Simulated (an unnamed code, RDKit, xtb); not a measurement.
**Isomers of C10H8, a sample narrowed down**

Which of a sample of isomers of C10H8 is the most stable in the gas at 298.15 K, and what are its properties? The sample is small against all isomers, and the most stable one of this formula need not be in it.

Plan: many cheap relaxations first (GFN2-xTB), then density-functional screening, relaxation at B3LYP-D3(BJ)/def2-SVP, vibrations (at GFN2-xTB) and a final energy. The numbers are computed, not measured.

### 1 Drawing up candidates

Isomers were taken from a list of plausible structures; this is a sample, not all of them. That gives 2 candidates.

```csv
label,SMILES,spin
c332,c1ccc2cccc-2cc1,singlet
c679,c1ccc2ccccc2c1,singlet
```

Candidates are built by distance geometry, with a force field where one applies, in up to four conformers (letters a to d).

### 2 Search with GFN2-xTB

All 2 starts are relaxed the same way. One of them, c332a (taken from a list of plausible isomers, embedded by distance geometry and MMFF94), in full:

start.xyz reads:

```xyz
18
c332a
C     -0.443281     1.112533    -2.935929
C      0.411920     1.820926    -2.203737
C      0.884989     1.616734    -0.870277
C      0.580296     0.676324    -0.037039
C      1.098873     0.485615     1.308968
C      0.557463    -0.627058     1.869491
C     -0.333178    -1.237880     0.840729
C     -0.361519    -0.479837    -0.287669
C     -1.138893    -0.781409    -1.441434
C     -1.117199    -0.114905    -2.590543
H     -0.629759     1.452841    -3.986080
H      0.825042     2.705588    -2.740922
H      1.546278     2.387707    -0.553293
H      1.781933     1.203487     1.789719
H      0.729715    -0.997447     2.825124
H     -0.901158    -2.111354     1.037287
H     -1.735412    -1.705256    -1.368726
H     -1.799217    -0.522396    -3.408934
```

Started as:

```sh
xtb start.xyz --gfn 2 --opt
```

The program printed:

```text
* xtb version 6.7.1
   ID    Z sym.   atoms
    1    6 C      1-10
    2    1 H      11-18

           -------------------------------------------------
          |                Calculation Setup                |
           -------------------------------------------------

          program call               : xtb start.xyz --gfn 2 --opt
          coordinate file            : start.xyz
          omp threads                :                     2

           -------------------------------------------------
          |                 G F N 2 - x T B                 |
           -------------------------------------------------

      * Hamiltonian:
        H0-scaling (s, p, d)           1.850000    2.230000    2.230000
        zeta-weighting                 0.500000
      * Dispersion:
        s8                             2.700000
        a1                             0.520000
        a2                             5.000000
        s9                             5.000000
      * Repulsion:
        kExp                           1.500000    1.000000
        rExp                           1.000000
      * Coulomb:
        alpha                          2.000000
        third order                    shell-resolved
        anisotropic                    true
        a3                             3.000000
        a5                             4.000000
        cn-shift                       1.200000
        cn-exp                         4.000000
        max-rad                        5.000000

          ...................................................
          :                      SETUP                      :
          :.................................................:
          :  # basis functions                  48          :
          :  # atomic orbitals                  48          :
          :  # shells                           28          :
          :  # electrons                        48          :
          :  max. iterations                   250          :
          :  Hamiltonian                  GFN2-xTB          :
          :  restarted?                      false          :
          :  GBSA solvation                  false          :
          :  PC potential                    false          :
          :  electronic temp.          300.0000000     K    :
          :  accuracy                    1.0000000          :
          :  -> integral cutoff          0.2500000E+02      :
          :  -> integral neglect         0.1000000E-07      :
          :  -> SCF convergence          0.1000000E-05 Eh   :
          :  -> wf. convergence          0.1000000E-03 e    :
          :  Broyden damping             0.4000000          :
          :  net charge                          0          :
          :  unpaired electrons                  0          :
          ...................................................

[... 7 lines left out ...]
   *** convergence criteria satisfied after 11 iterations ***
[... 28 lines left out ...]
         :: total energy             -25.399833637638 Eh    ::
[... 32 lines left out ...]
          :   energy convergence         0.5000000E-05 Eh   :
          :   grad. convergence          0.1000000E-02 Eh/α :
[... 26 lines left out ...]
 * total energy  :   -25.3998336 Eh     change       -0.5964260E-09 Eh
[... 16 lines left out ...]
 * total energy  :   -25.4163762 Eh     change       -0.1654256E-01 Eh
[... 16 lines left out ...]
 * total energy  :   -25.4208854 Eh     change       -0.4509227E-02 Eh
[... 16 lines left out ...]
 * total energy  :   -25.4218259 Eh     change       -0.9404692E-03 Eh
[... 16 lines left out ...]
 * total energy  :   -25.4222251 Eh     change       -0.3992109E-03 Eh
[... 17 lines left out ...]
 * total energy  :   -25.4222626 Eh     change       -0.3747453E-04 Eh
[... 17 lines left out ...]
 * total energy  :   -25.4222696 Eh     change       -0.6991087E-05 Eh
[... 16 lines left out ...]
 * total energy  :   -25.4222703 Eh     change       -0.7697430E-06 Eh
[... 4 lines left out ...]
   *** GEOMETRY OPTIMIZATION CONVERGED AFTER 8 ITERATIONS ***
[... 2 lines left out ...]
 total energy gain   :        -0.0224367 Eh      -14.0792 kcal/mol
[... 15 lines left out ...]
 final structure:
[... 37 lines left out ...]
          |                Final Singlepoint                |
[... 18 lines left out ...]
          :  -> SCF convergence          0.1000000E-05 Eh   :
          :  -> wf. convergence          0.1000000E-03 e    :
[... 10 lines left out ...]
   *** convergence criteria satisfied after 3 iterations ***
[... 28 lines left out ...]
         :: total energy             -25.422270335401 Eh    ::
[... 58 lines left out ...]
Topologies differ in total number of bonds
Writing topology from bond orders to xtbtopo.mol

molecular dipole:
                 x           y           z       tot (Debye)
 q only:       -0.091       0.162      -0.450
   full:       -0.095       0.171      -0.474       1.304
molecular quadrupole (traceless):
                xx          xy          yy          xz          yz          zz
 q only:       -1.172       1.577       0.037       0.928      -0.925       1.135
  q+dip:       -3.601       5.614       0.403       3.516      -2.781       3.198
   full:       -1.957       2.970       0.200       1.779      -1.510       1.757

           -------------------------------------------------
          |                Geometry Summary                 |
           -------------------------------------------------

      molecular mass/u    :      128.1708850
   center of mass at/Å    :        0.0089856       0.2510030      -0.6519427
  moments of inertia/u·Å² :        0.1751991E+03   0.3978142E+03   0.5730133E+03
rotational constants/cm⁻¹ :        0.9621986E-01   0.4237564E-01   0.2941927E-01

 * 18 selected distances

     #   Z          #   Z                                           value/Å
     1   6          2   6                                         1.3880621
     2   6          3   6                                         1.3874219
     3   6          4   6                                         1.3817150
     4   6          5   6                                         1.3964156 (max)
     5   6          6   6                                         1.3915197
     6   6          7   6                                         1.3916374
     7   6          8   6                                         1.3962638
     8   6          9   6                                         1.3819694
     1   6         10   6                                         1.3880858
     9   6         10   6                                         1.3874550
     1   6         11   1                                         1.0841617
     2   6         12   1                                         1.0832944
     3   6         13   1                                         1.0849517
     5   6         14   1                                         1.0747937 (min)
     6   6         15   1                                         1.0760964
     7   6         16   1                                         1.0748281
     9   6         17   1                                         1.0848896
    10   6         18   1                                         1.0832814

 * 2 distinct bonds (by element types)

   Z      Z             #   av. dist./Å        max./Å        min./Å
   1 H    6 C           8     1.0807871     1.0849517     1.0747937
   6 C    6 C          10     1.3890546     1.3964156     1.3817150

optimized geometry written to: xtbopt.xyz

           -------------------------------------------------
          | TOTAL ENERGY              -25.422270335401 Eh   |
          | GRADIENT NORM               0.000512913209 Eh/α |
          | HOMO-LUMO GAP               1.885052649364 eV   |
           -------------------------------------------------

------------------------------------------------------------------------
------------------------------------------------------------------------
 total:
```

### 3 The minima found

2 of the 2 relaxations converged. 2 distinct structures remain:

```csv
label,start,SMILES after,spin,energy (kcal/mol)
c679a,drawn,c1ccc2ccccc2c1,singlet,0.0
c332a,drawn,c1ccc2cccc-2cc1,singlet,32.7
```

### 4 Screening with a density functional

A choice of the minima (the low ones first, few conformers of a pattern, up to a cap) and the lowest that fell apart get a single point at r2SCAN-D4/def2-SVP on the tight-binding geometry, and one at HF/STO-3G for comparison. The lowest singlets are also tried as triplets at the same geometry (label ending in t). The first, c679a:

input.yaml reads:

```yaml
basis:
  gaussian: {orbitals: def2-SVP}
crystal:
  periodic: [false, false, false]
  atoms:
    - {symbol: C, position_ang: [-0.537160, 1.262117, -2.956705]}
    - {symbol: C, position_ang: [0.598208, 1.941591, -2.487670]}
    - {symbol: C, position_ang: [1.136397, 1.628164, -1.271311]}
    - {symbol: C, position_ang: [0.563822, 0.620433, -0.467440]}
    - {symbol: C, position_ang: [1.094766, 0.273079, 0.792556]}
    - {symbol: C, position_ang: [0.516784, -0.707959, 1.547995]}
    - {symbol: C, position_ang: [-0.618591, -1.387639, 1.078880]}
    - {symbol: C, position_ang: [-1.156579, -1.074598, -0.137542]}
    - {symbol: C, position_ang: [-0.584255, -0.066747, -0.941724]}
    - {symbol: C, position_ang: [-1.115155, 0.280769, -2.201565]}
    - {symbol: H, position_ang: [-0.949487, 1.523154, -3.920583]}
    - {symbol: H, position_ang: [1.042211, 2.714531, -3.098144]}
    - {symbol: H, position_ang: [2.010722, 2.148500, -0.906045]}
    - {symbol: H, position_ang: [1.969099, 0.799239, 1.149401]}
    - {symbol: H, position_ang: [0.928778, -0.968282, 2.512228]}
    - {symbol: H, position_ang: [-1.062584, -2.160410, 1.689487]}
    - {symbol: H, position_ang: [-2.030485, -1.595429, -0.503089]}
    - {symbol: H, position_ang: [-1.989793, -0.244797, -2.558438]}
hamiltonian: {xc: r2scan, dispersion: d4}
scf: {lower_state_search: off}
output: {orbitals: {seedname: orbitals}}
```

Started as:

```sh
dft run input.yaml --threads 2 --pin off --max-ram 5220MiB --events-out events.jsonl --progress --plain --runs-dir runs
```

The program printed:

```text
Warning: RAYON_NUM_THREADS=2 ignored (pool sized by the plan → 2); use --threads N
Functional definition: r2SCAN
  name "r2SCAN"
  parameter k0 = 0.174
  parameter k1 = 0.065
  parameter a1 = 4.9479
  exchange = r2scan_x(k0 = k0, k1 = k1, a1 = a1)
  correlation = r2scan_c
these checks for a lower state are left out or cut short: stability, starts, cluster_reference, orbital_swaps, neighbouring_geometries, increment
2044 factors; their error is unknown
mean field evaluation 1: about -10475.2928 eV, gradient 6.3e1 eV
mean field evaluation 2: about -10472.9689 eV, gradient 7.3e1 eV
mean field evaluation 4: about -10486.8491 eV, gradient 5.8e0 eV
mean field evaluation 8: about -10486.8100 eV, gradient 4.9e-1 eV
mean field evaluation 16: about -10486.8105 eV, gradient 3.8e-5 eV
mean field -10486.81049916 eV, -385.3831776288 hartree, gradient 3.0e-6 eV, S^2 0.000000; 0 other end points of the search recorded, 0 dependent functions left out
reference -10486.81051102 eV, -385.3831780644 hartree; 34, 34 occupied and 146, 146 virtual orbitals, 2044 factors
Total energy: -10486.96876668 eV, -385.3889938528 hartree
Checks for a lower state left out: stability, starts, cluster_reference, orbital_swaps, neighbouring_geometries, increment
```

It took 5.1 s on 2 threads of Arm Neoverse V2, shared host; peak memory 0.26 GiB.

Relative energies in kcal/mol, each column from its lowest structure that stays in one piece:

```csv
label,SMILES,spin,GFN2-xTB,HF/STO-3G,r2SCAN-D4/def2-SVP
c679a,c1ccc2ccccc2c1,singlet,0.0,0.0,0.0
c332a,c1ccc2cccc-2cc1,singlet,32.7,58.1,33.6
c679at,c1ccc2ccccc2c1,triplet,–,–,68.9
c332at,c1ccc2cccc-2cc1,triplet,–,–,79.1
```

### 5 Third filter: density-functional geometries

3 candidates are relaxed at B3LYP-D3(BJ)/def2-SVP (chosen among the lowest in one piece, with other spins of them). The first, c679a:

input.yaml: that of step 4 with these lines changed.

```diff
@@ -1,3 +1 @@
-basis:
-  gaussian: {orbitals: def2-SVP}
 crystal:
@@ -23,4 +21,11 @@
     - {symbol: H, position_ang: [-1.989793, -0.244797, -2.558438]}
-hamiltonian: {xc: r2scan, dispersion: d4}
-scf: {lower_state_search: off}
-output: {orbitals: {seedname: orbitals}}
+basis:
+  gaussian:
+    orbitals: def2-SVP
+hamiltonian:
+  xc: {name: B3LYP}
+  dispersion: d3bj
+scf:
+  lower_state_search: off
+relax:
+  f_tol: 0.006
```

Started as:

```sh
dft run input.yaml --threads 2 --pin off --max-ram 5220MiB --events-out events.jsonl --progress --plain --runs-dir runs
```

The program printed:

```text
Warning: RAYON_NUM_THREADS=2 ignored (pool sized by the plan → 2); use --threads N
The last accepted step is kept in runs//last_step.txt (removed where the run ends without a failure and the disk answers)
Functional definition: B3LYP
  name "B3LYP"
  parameter a0 = 0.2
  parameter ax = 0.72
  parameter ac = 0.81
  exchange = (1 - a0 - ax)*slater_x + ax*b88_x + a0*exact_x
  correlation = (1 - ac)*vwn_rpa_c + ac*lyp_c
these checks for a lower state are left out or cut short: stability, starts, cluster_reference, orbital_swaps, neighbouring_geometries, increment
2117 factors; integrals over basis functions are off by at most 2.5e-4 eV
mean field evaluation 1: about -10482.4283 eV, gradient 6.1e1 eV
mean field evaluation 2: about -10482.1689 eV, gradient 6.4e1 eV
mean field evaluation 4: about -10493.0620 eV, gradient 3.9e0 eV
mean field evaluation 8: about -10493.1600 eV, gradient 2.9e-2 eV
mean field evaluation 16: about -10493.1600 eV, gradient 2.7e-6 eV
mean field -10493.15995387 eV, -385.6165157856 hartree, gradient 3.0e-6 eV, S^2 0.000000; 0 other end points of the search recorded, 0 dependent functions left out
the calculation of the forces begins
reference -10493.16022138 eV, -385.6165256163 hartree; 34, 34 occupied and 146, 146 virtual orbitals, 2117 factors
relax step   1: F+E_penalty+E_count = -10494.15840797 eV  Δ(F+E_penalty+E_count) = +0.000e0 eV  max|allowed force component| = 4.008e-1 eV/Å  Δτ_max = 0.0000 Å  (15 SCF iters, accepted)
these checks for a lower state are left out or cut short: stability, starts, cluster_reference, orbital_swaps, neighbouring_geometries, increment
2117 factors; integrals over basis functions are off by at most 2.6e-4 eV
mean field -10493.22816629 eV, -385.6190225457 hartree, gradient 2.6e-6 eV, S^2 0.000000; 0 other end points of the search recorded, 0 dependent functions left out
the calculation of the forces begins
reference -10493.22843603 eV, -385.6190324583 hartree; 34, 34 occupied and 146, 146 virtual orbitals, 2117 factors
relax step   2: F+E_penalty+E_count = -10494.22130156 eV  Δ(F+E_penalty+E_count) = -6.289e-2 eV  max|allowed force component| = 9.821e-2 eV/Å  Δτ_max = 0.0261 Å  (21 SCF iters, accepted)
these checks for a lower state are left out or cut short: stability, starts, cluster_reference, orbital_swaps, neighbouring_geometries, increment
2117 factors; integrals over basis functions are off by at most 2.7e-4 eV
mean field -10493.23443247 eV, -385.6192528234 hartree, gradient 2.6e-6 eV, S^2 0.000000; 0 other end points of the search recorded, 0 dependent functions left out
the calculation of the forces begins
reference -10493.23470299 eV, -385.6192627648 hartree; 34, 34 occupied and 146, 146 virtual orbitals, 2117 factors
relax step   3: F+E_penalty+E_count = -10494.22562238 eV  Δ(F+E_penalty+E_count) = -4.321e-3 eV  max|allowed force component| = 1.116e-2 eV/Å  Δτ_max = 0.0090 Å  (21 SCF iters, accepted)
these checks for a lower state are left out or cut short: stability, starts, cluster_reference, orbital_swaps, neighbouring_geometries, increment
2117 factors; integrals over basis functions are off by at most 2.7e-4 eV
mean field evaluation 32: about -10493.1763 eV, gradient 2.0e-1 eV
mean field -10493.23443875 eV, -385.6192530542 hartree, gradient 1.4e-6 eV, S^2 0.000000; 0 other end points of the search recorded, 0 dependent functions left out
the calculation of the forces begins
reference -10493.23470927 eV, -385.6192629956 hartree; 34, 34 occupied and 146, 146 virtual orbitals, 2117 factors
relax step   4: F+E_penalty+E_count = -10494.22563172 eV  Δ(F+E_penalty+E_count) = -9.332e-6 eV  max|allowed force component| = 3.498e-3 eV/Å  Δτ_max = 0.0004 Å  (13 SCF iters, accepted)
Total energy: -10494.22590223 eV, -385.6556886653 hartree
Atom 0 at    -0.542526     1.270782    -2.977618 Å, force    -0.002270    -0.003071     0.001436 eV/Å
Atom 1 at     0.604295     1.957104    -2.503881 Å, force     0.002200    -0.000179     0.003498 eV/Å
Atom 2 at     1.146230     1.640160    -1.276632 Å, force     0.002116     0.001195     0.000672 eV/Å
Atom 3 at     0.570207     0.624346    -0.464659 Å, force    -0.002821    -0.001608    -0.001148 eV/Å
Atom 4 at     1.104225     0.272885     0.805884 Å, force     0.001980     0.001123     0.000879 eV/Å
Atom 5 at     0.522142    -0.716794     1.568774 Å, force     0.002402     0.002948    -0.001512 eV/Å
Atom 6 at    -0.624649    -1.403152     1.095015 Å, force    -0.002215     0.000266    -0.003454 eV/Å
Atom 7 at    -1.166597    -1.086192    -0.132224 Å, force    -0.001991    -0.001348    -0.000774 eV/Å
Atom 8 at    -0.590578    -0.070375    -0.944195 Å, force     0.002737     0.001748     0.001221 eV/Å
Atom 9 at    -1.124610     0.281105    -2.214728 Å, force    -0.002007    -0.001172    -0.000875 eV/Å
Atom 10 at    -0.963416     1.530476    -3.951878 Å, force    -0.000106     0.000425    -0.000829 eV/Å
Atom 11 at     1.057220     2.739716    -3.117194 Å, force     0.000086     0.000596    -0.000676 eV/Å
Atom 12 at     2.030334     2.167624    -0.908818 Å, force    -0.000210    -0.000017    -0.000270 eV/Å
Atom 13 at     1.988429     0.803724     1.168565 Å, force    -0.000221    -0.000236     0.000111 eV/Å
Atom 14 at     0.943031    -0.976484     2.543037 Å, force     0.000083    -0.000416     0.000808 eV/Å
Atom 15 at    -1.077535    -2.185808     1.708300 Å, force    -0.000159    -0.000531     0.000726 eV/Å
Atom 16 at    -2.050685    -1.613674    -0.500050 Å, force     0.000182     0.000017     0.000275 eV/Å
Atom 17 at    -2.008819    -0.249728    -2.577406 Å, force     0.000212     0.000260    -0.000089 eV/Å
Dipole moment:     0.000005    -0.000006    -0.000004 e Å
Checks for a lower state left out: stability, starts, cluster_reference, orbital_swaps, neighbouring_geometries, increment
```

Run time: 33 s. Hardware: 2 threads of Arm Neoverse V2, shared host; peak memory 0.6 GiB.

Energy change by step (eV): 0.0000, -0.0629, -0.0672, -0.0672.

After the run. Some bond lengths: C1–C2 1.418 Å, C2–C3 1.379 Å, C3–C4 1.422 Å, C4–C5 1.422 Å, C5–C6 1.379 Å, C6–C7 1.418 Å, C7–C8 1.379 Å, C4–C9 1.435 Å, C8–C9 1.422 Å, C1–C10 1.379 Å, C9–C10 1.422 Å, C1–H11 1.093 Å, C2–H12 1.093 Å, C3–H13 1.093 Å, C5–H14 1.093 Å, C6–H15 1.093 Å. Some angles: C1–C2–C3 120.3°, C2–C1–C10 120.3°, C2–C3–C4 120.9°, C3–C4–C5 122.3°, C3–C4–C9 118.8°, C5–C4–C9 118.8°, C4–C5–C6 120.9°, C5–C6–C7 120.3°, C6–C7–C8 120.3°, C7–C8–C9 120.9°.

[end of part 1 of 2]
